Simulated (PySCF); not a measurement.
# One shape, several levels: quartet CaI

We compute a comparison of 3 runs (UHF/STO-3G, UHF/3-21G, USCS-MP2/def2-TZVPP) of quartet CaI. The job is set up through a Python script.

The results are computed with PySCF 2.14.0.

### Step 1. The molecule

The species is CaI (2 atoms), meant as a quartet with charge 0. As SMILES of the parent species, `[Ca][I]`. Geometry: a GFN2-xTB relaxation, a rough one for these elements and not checked as a minimum. That shape belongs to the parent species and isn't relaxed for this state.

Bond lengths: Ca1–I2 2.927 Å.

### Step 2. The energy at UHF/STO-3G (run 1)

calc.py reads:

```python
from pyscf import gto, scf

molecule = gto.M(
    atom='''
Ca   0.000000   0.000000   0.000000
I    0.000000   0.000000   2.927200
''',
    max_memory=1860,
    basis='sto-3g',
    verbose=3,
    spin=3,
)

mf = scf.UHF(molecule)
mf.conv_tol = 1e-10
mf.kernel()
if not mf.converged:
    mf = mf.newton().run(mf.mo_coeff, mf.mo_occ)

e_final = mf.e_tot
print('Final energy', e_final)
```

Started as:

```console
OMP_NUM_THREADS=1 python calc.py
```

Standard output:

```text
WARN: HOMO 0.0332473539632873 >= LUMO -0.643289481789311

converged SCF energy = -7520.56761358104  <S^2> = 3.7506339  2S+1 = 4.000317
Final energy -7520.567613581044
```

Wall time 0.68 s (1 thread of Arm Neoverse V2, shared host); peak memory 0.12 GiB.

### Step 3. The energy at UHF/3-21G (run 2)

input.py reads:

```python
from pyscf import gto, scf

mol = gto.Mole()
mol.atom = '''
Ca   0.000000   0.000000   0.000000
I    0.000000   0.000000   2.927200
'''
mol.basis = '3-21g'
mol.spin = 3
mol.verbose = 4
mol.charge = 0
mol.max_memory = 1860
mol.build()

mf = scf.UHF(mol)
mf.conv_tol = 1e-10
mf.kernel()
if not mf.converged:
    mf = mf.newton().run(mf.mo_coeff, mf.mo_occ)

e_tot = mf.e_tot
print(f'total energy: {e_tot:.8f} hartree')
```

Started as:

```console
OMP_NUM_THREADS=1 python input.py
```

Standard output:

```text
PySCF version 2.14.0

[... 35 lines left out ...]
[... the frontier-level lines of each cycle are left out ...]
[... 3 lines left out ...]
[... 68 lines left out ...]
converged SCF energy = -7560.64065275661  <S^2> = 3.7503967  2S+1 = 4.0001984
total energy: -7560.64065276 hartree
```

It took 0.74 s on 1 thread of Arm Neoverse V2, shared host; peak memory 0.12 GiB.

### Step 4. A single-point energy at USCS-MP2/def2-TZVPP (core potential) (run 3)

geometry.xyz reads:

```xyz
2
CaI
Ca     0.000000     0.000000     0.000000
I      0.000000     0.000000     2.927200
```

calc.py reads:

```python
from pyscf import gto, scf, mp

molecule = gto.M(
    atom='geometry.xyz',
    verbose=4,
    charge=0,
    ecp={'I': 'def2-svp'},
    spin=3,
    max_memory=1860,
    basis='def2-tzvpp',
)

hf = scf.UHF(molecule)
hf.conv_tol = 1e-10
hf.kernel()
if not hf.converged:
    hf = hf.newton().run(hf.mo_coeff, hf.mo_occ)

pt = mp.MP2(hf, frozen=9).run()
e_tot = hf.e_tot + 1.2 * pt.e_corr_os + pt.e_corr_ss / 3
print('Final energy', e_tot)
```

Started as:

```console
OMP_NUM_THREADS=1 python calc.py
```

Standard output:

```text
PySCF version 2.14.0

[... 37 lines left out ...]
WARN: beta  nocc = 21  HOMO -1.10644592275674 >= LUMO -1.10644592275669
[... 7 lines left out ...]
WARN: HOMO -0.0182907586713817 >= LUMO -0.0351722413750711
[... 96 lines left out ...]
converged SCF energy = -973.352457290563  <S^2> = 3.7601774  2S+1 = 4.0050855
[... 1 line left out ...]
******** <class 'pyscf.mp.ump2.UMP2'> ********
nocc = (np.int64(15), np.int64(12)), nmo = (77, 77)
frozen orbitals 9
E(UMP2) = -974.002430955969  E_corr = -0.649973665406465
E(SCS-UMP2) = -973.933743684732  E_corr = -0.581286394169367
E_corr(same-spin) = -0.229248466521221
E_corr(oppo-spin) = -0.420725198885244
Final energy -973.9337436847322
```

It took 3.6 s on 1 thread of Arm Neoverse V2, shared host; peak memory 0.21 GiB.

### Step 5. All runs side by side

```csv
run,level,core potential,frozen core orbitals,energy (Eh),dipole moment (D) of the reference,HOMO energy (eV),LUMO energy (eV),wall time
1,UHF/STO-3G,–,–,-7520.567614,3.68,-0.89,0.09,0.68 s
2,UHF/3-21G,–,–,-7560.640653,3.26,-4.02,-3.02,0.74 s
3,USCS-MP2/def2-TZVPP (core potential),def2-svp,9,-973.933744,4.02,-4.02,-2.84,3.6 s
```

### Step 6. Results

```
                                                         quantity          value
                                              run 3: total energy  -973.93374 Eh
                      run 3: dipole moment (Hartree–Fock density)         4.02 D
run 3: HOMO energy (Hartree–Fock orbitals) (highest over α and β)       -4.02 eV
 run 3: LUMO energy (Hartree–Fock orbitals) (lowest over α and β)       -2.84 eV
               run 3: correlation energy (9 core orbitals frozen)     -581.3 mEh
                         run 3: ⟨S²⟩ of the reference determinant          3.760
```

In words: Some runs of one species differ in core potentials or relativity; totals across that change don't compare. In run 1 the basis is minimal, so the values are rough. In runs 1, 2 relativity is left out where basis or elements ask for it. All runs together took 5 s, the longest 3.6 s.
